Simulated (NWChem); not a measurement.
Molecule: C3H5Br; SMILES C/C=C\Br

Computed with NWChem. Pople sets run with spherical d functions. STO-3G and 3-21G are far too small for this property and stand as cheap habits. Coordinates come from a B3LYP/6-31G* (spherical d) optimisation. Field at 589 nm.

### Question
Order these runs by computing time, cheapest first, and give rough ratios: B3LYP/def2-SVP; B3LYP/aug-cc-pVDZ; B3LYP/STO-3G.

### Answer
B3LYP/STO-3G (1), B3LYP/def2-SVP (5), B3LYP/aug-cc-pVDZ (50). Ratios are rough, from one shared machine; the cheapest took very roughly 20 core-seconds. What differs between the cheapest and the dearest: isotropic polarisability (bohr³) 24.1 → 63.7; anisotropy (bohr³) 28.8 → 35.4.
